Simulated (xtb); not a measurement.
**GFN0-xTB run of GeSiH4SF2 (SMILES F[SiH](F)[S][GeH3])**

Aim: the vertical singlet–triplet gap of GeSiH4SF2 at GFN0-xTB, from 2 runs. 

The calculation is run with xtb 6.7.1.

20 further runs of the same task are left out: 20 set aside as unsound or not needed.

## (1) The structure to begin with

GeSiH4SF2: 9 atoms, total charge 0, spin state singlet. As SMILES, `F[SiH](F)[S][GeH3]`. Geometry: relaxed at PBE0-D4/def2-TZVP. This is one conformer, not always the lowest.

Bond lengths: F1–Si2 1.587 Å, Si2–F3 1.589 Å, Si2–S4 2.092 Å, S4–Ge5 2.247 Å, Si2–H6 1.471 Å, Ge5–H7 1.532 Å, Ge5–H8 1.532 Å, Ge5–H9 1.532 Å. Some angles: F1–Si2–F3 105.0°, F1–Si2–S4 112.0°, F3–Si2–S4 111.0°, Si2–S4–Ge5 98.6°, F1–Si2–H6 108.7°, F3–Si2–H6 109.6°, S4–Si2–H6 110.5°, S4–Ge5–H7 109.1°, S4–Ge5–H8 104.4°, S4–Ge5–H9 108.8°.

## (2) Energy and forces at GFN0-xTB

File mol.xyz:

```xyz
9

F     -1.229400     0.245700     1.963300
Si    -1.197000     0.989400     0.561900
F      0.061700     1.956700     0.637400
S     -1.014300    -0.353300    -1.032200
Ge     1.098800    -1.024700    -0.667100
H     -2.424200     1.788000     0.423900
H      1.351800    -1.082500     0.842500
H      1.172800    -2.415900    -1.303400
H      2.053900    -0.045900    -1.357400
```

Launch:

```sh
xtb mol.xyz --json -c 0 --grad --gfn 0 > out.txt 2> xtb.err
```

Standard output:

```text
* xtb version 6.7.1
[...]
          :  # basis functions                  46          :
[...]
          :  # electrons                        32          :
[...]
 Zeroth order Hamiltonian       ...        0 min,  0.000 sec ( 12.460%)
[...]
         ::                     SUMMARY                     ::
         :::::::::::::::::::::::::::::::::::::::::::::::::::::
         :: total energy             -17.261984033499 Eh    ::
         :: gradient norm              0.055383606928 Eh/a0 ::
         :: HOMO-LUMO gap              5.867718851815 eV    ::
         ::.................................................::
         :: H0 energy                -17.171839565771 Eh    ::
         :: repulsion energy           0.101150670607 Eh    ::
         :: electrostat energy        -0.188713428010 Eh    ::
         :: -> Gsolv                   0.000000000000 Eh    ::
         ::    -> Gsasa                0.000000000000 Eh    ::
         ::    -> Gshift               0.000000000000 Eh    ::
         :: dispersion energy         -0.002581710325 Eh    ::
         :: short-range corr.          0.000000000000 Eh    ::
         :: add. restraining           0.000000000000 Eh    ::
         :: total charge              -0.000000000000 e     ::
         :::::::::::::::::::::::::::::::::::::::::::::::::::::
[...]
        16        2.0000           -0.4245321             -11.5521 (HOMO)
        17                         -0.2088974              -5.6844 (LUMO)
[...]
     #   Z          covCN         q      C6AA      α(0)
     1   9 F        0.705    -0.292    12.290     4.039
     2  14 Si       3.250     0.628   158.467    25.179
     3   9 F        0.705    -0.297    12.346     4.049
     4  16 S        1.764    -0.264   149.703    20.630
     5  32 Ge       3.717     0.603   174.503    23.561
     6   1 H        0.916    -0.068     4.575     3.346
     7   1 H        0.930    -0.098     5.486     3.663
     8   1 H        0.930    -0.108     5.851     3.782
     9   1 H        0.930    -0.104     5.693     3.731
[...]
          | TOTAL ENERGY              -17.261984033499 Eh   |
          | GRADIENT NORM               0.055383606928 Eh/α |
          | HOMO-LUMO GAP               5.867718851815 eV   |
           -------------------------------------------------
[...]
```

Standard error:

```text
normal termination of xtb
```

Run time: 0.038 s. Hardware: 1 thread of Intel Xeon Platinum 8375C at 2.90GHz (Ice Lake), shared host.

## (3) The triplet at the same level

File .CHRG:

```
0
```

File .UHF:

```
2
```

File coord:

```
$coord
     -2.323229297615      0.464305708821      3.710099300478  f
     -2.262002171177      1.869695027705      1.061837109427  si
      0.116596101889      3.697627108055      1.204511431836  f
     -1.916749208208     -0.667640239830     -1.950575305839  s
      2.076431065739     -1.936402359904     -1.260636297738  ge
     -4.581074071318      3.378830310831      0.801054904229  h
      2.554531775269     -2.045628529907      1.592094259997  h
      2.216270798961     -4.565389344483     -2.463069030837  h
      3.881308487369     -0.086738429120     -2.565114241567  h
$end
```

Launch:

```sh
xtb coord --gfn 0 --json --grad | tee run.log
```

Standard output:

```text
* xtb version 6.7.1
[...]
          :  # basis functions                  46          :
[...]
          :  # electrons                        32          :
[...]
 Zeroth order Hamiltonian       ...        0 min,  0.000 sec ( 11.742%)
[...]
         ::                     SUMMARY                     ::
         :::::::::::::::::::::::::::::::::::::::::::::::::::::
         :: total energy             -17.046412608553 Eh    ::
         :: gradient norm              0.141782982736 Eh/a0 ::
         :: HOMO-LUMO gap              0.179175274133 eV    ::
         ::.................................................::
         :: H0 energy                -16.956268140822 Eh    ::
         :: repulsion energy           0.101150670603 Eh    ::
         :: electrostat energy        -0.188713428009 Eh    ::
         :: -> Gsolv                   0.000000000000 Eh    ::
         ::    -> Gsasa                0.000000000000 Eh    ::
         ::    -> Gshift               0.000000000000 Eh    ::
         :: dispersion energy         -0.002581710325 Eh    ::
         :: short-range corr.          0.000000000000 Eh    ::
         :: add. restraining           0.000000000000 Eh    ::
         :: total charge               0.000000000000 e     ::
         :::::::::::::::::::::::::::::::::::::::::::::::::::::
[...]
        17        0.9697           -0.2088974              -5.6844 (HOMO)
        18        0.0303           -0.2023128              -5.5052 (LUMO)
[...]
     #   Z          covCN         q      C6AA      α(0)
     1   9 f        0.705    -0.292    12.290     4.039
     2  14 si       3.250     0.628   158.467    25.179
     3   9 f        0.705    -0.297    12.346     4.049
     4  16 s        1.764    -0.264   149.703    20.630
     5  32 ge       3.717     0.603   174.503    23.561
     6   1 h        0.916    -0.068     4.575     3.346
     7   1 h        0.930    -0.098     5.486     3.663
     8   1 h        0.930    -0.108     5.851     3.782
     9   1 h        0.930    -0.104     5.693     3.731
[...]
          | TOTAL ENERGY              -17.046412608553 Eh   |
          | GRADIENT NORM               0.141782982736 Eh/α |
          | HOMO-LUMO GAP               0.179175274133 eV   |
           -------------------------------------------------
[...]
```

Standard error:

```text
normal termination of xtb
```

Wall time 0.038 s (1 thread of Intel Xeon Platinum 8375C at 2.90GHz (Ice Lake), shared host).

## (4) What came out

Level: GFN0-xTB.

```
                                        quantity         value
                           singlet: total energy  -17.26198 Eh
                          singlet: dipole moment        0.59 D
                            singlet: HOMO energy     -11.55 eV
                            singlet: LUMO energy      -5.68 eV
                          singlet: HOMO–LUMO gap       5.87 eV
                      singlet: dispersion energy  -6.78 kJ/mol
               singlet: largest force on an atom    1.695 eV/Å
         singlet: mean polarisability (D4 model)    92.0 bohr³
                           triplet: total energy  -17.04641 Eh
                          triplet: dipole moment        5.73 D
            triplet: HOMO energy (partly filled)      -5.68 eV
                            triplet: LUMO energy      -5.51 eV
                      triplet: dispersion energy  -6.78 kJ/mol
               triplet: largest force on an atom    4.833 eV/Å
         triplet: mean polarisability (D4 model)    92.0 bohr³
vertical energy of the triplet above the singlet      5.866 eV
```

The method runs without spin polarisation, so open shells lack the exchange term that lowers high spin: such gaps come out too high and can have the wrong sign. The largest force (singlet) is 1.69 eV/Å: the shape isn't a stationary point for this species at this level. At this shape the triplet lies 5.87 eV (566 kJ/mol) above the singlet.
